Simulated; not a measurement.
# CdTe (buck sheet): nanoribbons, part 2 of 3

Aim: for CdTe (buck sheet), find how edge energy and gap follow a ribbon's edge and width. The parent is relaxed first.

DFT PBE, scalar-relativistic, plane waves, PAW. The steps go on from the part before.

## Step 4: Second relaxation

input.yaml

```yaml
crystal:
  lattice:
    - [4.7174466682, 0.0, 0.0]
    - [-2.3587233341, 4.0854286556, 0.0]
    - [0.0, 0.0, 24.96635212]
  atoms:
    - { symbol: Cd, position: [0.3333333333, 0.6666666667, 0.3621441038] }
    - { symbol: Te, position: [0.6666666667, 0.3333333333, 0.3821847421] }
  periodic: [true, true, false]
basis:
  ecutwfc: 420
kpoints:
  mp_grid: { grid: [6, 6, 1] }
hamiltonian:
  xc: pbe
scf:
  occupations: { method: gaussian, width: 0.02 }
output:
  forces: true
  stress: true
  eigenvalues: true
  write_density: true
  write_potential: true
  elf: true
  volumetric_format: npy
relax:
  adjacent_minimum: "off"
  f_tol: 0.005
  max_steps: 80
  cell: { stress_2d_tol: 0.02 }
```

On the command line:

```bash
dft run input.yaml --threads 4 --pin off --max-ram 11264MiB --backend cpu --events-out ev --progress --plain --runs-dir out
```

Log, shortened:

```text
Warning: RAYON_NUM_THREADS=4 ignored (pool sized by the plan → 4); use --threads N
[...]
Pseudopotentials: kind: paw
Pseudopotential: Cd, paw, valence charge 20, recommended cutoff 420 eV (normal), Cd.paw
Pseudopotential: Te, paw, valence charge 16, recommended cutoff 420 eV (normal), Te.paw
Functional definition: PBE
[...]
Crystal: 2 atoms, lattice volume = 481.171 Å³
Basis set: ecut = 420 eV, 9353 PW (Γ), exchange–correlation on 64×64×360 points (8 copies of the dense FFT grid, shifted against one another)
[...]
WARN: The output density's exchange-correlation potential varies sharply where the density is thin. Do not read a vacuum level from v_tot or v_xc, or from such a field of the output density. On a cell that repeats whose density bears no net charge and no dipole along the vacuum's axis use [...]
--- Band table (eV; the first three rows and the last of 7) ---
[... band rows left out ...]
[...]
  ° read free of the cell's end (the report's vacuum.weakly_bound_levels)
--- Relaxed structure (1 steps of the walk, 1 accepted, 1 SCFs on fresh bases) ---
  F+E_penalty+E_count = -15234.84131089 eV   max|allowed force component| = 4.518e-3 eV/Å   (the final SCF, on the basis selected at the relaxed cell)
  cell:  # Å, volume = 481.1713 Å³
    - [4.717446668165671, 0.0, 0.0]
    - [-2.3587233340828355, 4.08542865562973, 0.0]
    - [0.0, 0.0, 24.96635212]
  atoms:
    - { symbol: Cd, position: [0.33333333333333326, 0.6666666666666666, 0.3621441038] }
    - { symbol: Te, position: [0.6666666666666666, 0.3333333333333333, 0.3821847421] }
```

Run time: 8.4 s. Hardware: 4 threads of AMD EPYC 7R43 (Zen 3), shared host; peak memory 0.78 GiB.

Relaxation path:

```
step  E - E(step 1) (eV/cell)  largest force component (eV/Å)  pressure (GPa)  volume (Å³)
   1                   0.0000                          0.0045             n/a       481.17
   2                   0.0000                          0.0045             n/a       481.17
```

Step 1 is the start. Step 2 repeats the geometry before it on a plane-wave basis chosen anew for that cell, so its energy need not be comparable with the rows above.

|  | before | after | change |
| --- | --- | --- | --- |
| a (Å) | 4.717 | 4.717 | 0.0 % |
| b (Å) | 4.717 | 4.717 | 0.0 % |
| shortest distance (Å) | 2.769 | 2.769 | 0.0 % |
| space group (0.01 Å) | P3m1 | P3m1 | same |

Forces and stress were held to the start's 6 operations: a distortion of lower symmetry was not tested.

Density in a lattice plane of the grid's cell (edges 4.72 and 24.97 Å, at 0.333 of the third edge), which holds Te.

Values in e/Å³, 12 rows by 6 columns:
```
0.00 0.00 0.00 0.00 0.00 0.00
0.00 0.00 0.00 0.00 0.00 0.00
0.00 0.00 0.00 0.00 0.00 0.00
0.00 0.00 0.00 0.00 0.00 0.00
0.00 0.00 0.00 0.00 0.00 0.00
0.00 0.00 0.00 0.00 0.00 0.00
0.07 0.03 0.07 0.38 0.96 0.38
0.08 0.07 0.08 0.19 0.33 0.19
0.00 0.00 0.00 0.00 0.00 0.00
0.00 0.00 0.00 0.00 0.00 0.00
0.00 0.00 0.00 0.00 0.00 0.00
0.00 0.00 0.00 0.00 0.00 0.00
```
Columns run along the first of these edges and rows up along the second, over one cell in 6 and 12 even steps from the bottom left corner. Atoms in the plane (fractional): Te at (0.67, 0.38).

ELF in the same plane.

Ten even steps from ' ' (0.00) to '@' (0.83):
```
            
            
            
            
            
            
            
            
            
      ..::..
::  ::%%@@%%
++..++**  **
==::==##++##
..  ..++**++
            
            
            
            
            
            
```
Columns run along the first of these edges and rows up along the second, over one cell in 6 and 20 even steps from the bottom left corner. Atoms in the plane (fractional): Te at (0.67, 0.38).

Both are smooth fields of the valence electrons: close to the nuclei they are not physical.

The highest ELF values outside the cores: 0.85 beside Te, off the lines to its neighbours, 1.4 Å from Te.

## Step 5: Changing settings: occupations.method tetrahedron_uncorrected, scf.algorithm density_mixing, width left out

input.yaml: that of step 4 with these lines changed.

```diff
@@ -16,15 +16,7 @@
 scf:
-  occupations: { method: gaussian, width: 0.02 }
+  occupations: { method: tetrahedron_uncorrected }
+  algorithm: density_mixing
 output:
   forces: true
+  eigenvalues: true
   stress: true
-  eigenvalues: true
-  write_density: true
-  write_potential: true
-  elf: true
-  volumetric_format: npy
-relax:
-  adjacent_minimum: "off"
-  f_tol: 0.005
-  max_steps: 80
-  cell: { stress_2d_tol: 0.02 }
```

On the command line:

```bash
dft run input.yaml --threads 4 --pin off --max-ram 11264MiB --backend cpu --events-out ev --progress --plain --runs-dir out
```

Log, shortened:

```text
Warning: RAYON_NUM_THREADS=4 ignored (pool sized by the plan → 4); use --threads N
band count auto-derived: 23 (N_el = 36.0; filled up to band 18; 22 by the electrons, moments and atoms)
[...]
Pseudopotentials: kind: paw
Pseudopotential: Cd, paw, valence charge 20, recommended cutoff 420 eV (normal), Cd.paw
Pseudopotential: Te, paw, valence charge 16, recommended cutoff 420 eV (normal), Te.paw
Functional definition: PBE
[...]
Crystal: 2 atoms, lattice volume = 481.171 Å³
[...]
--- Forces (eV/Å), atoms counted from 1 ---
  atom   1  Cd    -0.00000000     0.00000000     0.00451406
  atom   2  Te     0.00000000    -0.00000000    -0.00452007
[...]
--- 2D stress c σ (N/m, compression-positive) ---
       -0.018667       0.000000       0.000000
        0.000000      -0.018667       0.000000
        0.000000       0.000000       0.000000
  P = ½ c Tr σ = -0.0187 N/m
--- Band table (eV; the first three rows and the last of 7) ---
[... band rows left out ...]
[...]
  ° read free of the cell's end (the report's vacuum.weakly_bound_levels)
```

Run time: 3.7 s. Hardware: 4 threads of AMD EPYC 7R43 (Zen 3), shared host; peak memory 0.71 GiB.

| run | ending | energy change | gap (eV) | force (eV/Å) | cycles | time |
| --- | --- | --- | --- | --- | --- | --- |
| step 4 | converged | 0 | 1.21 | 0.00 | - | 8.4 s |
| variant | converged | 0.0 meV/atom (σ→0) | 1.21 | 0.00 | 9 | 3.7 s |

The changed input (smearing and solver) leaves the energy the same to the digits printed.

## Step 6: The zigzag ribbon, N = 4 with H caps, edge spins started parallel

The ribbon is cut from the relaxed sheet, periodic along c; N counts formula units a period. The edge energy is the mean of both edges over the sheet, -7617.4207 eV an atom. Each H cap counts from half an H2 molecule (-15.872 eV in a separate run).

The cell holds 4 Cd, 4 Te, 2 H: a = 25.900 Å, b = 9.800 Å, c = 4.717 Å, α = 90.00°, β = 90.00°, γ = 90.00°.

(Continued in part 3 of 3.)
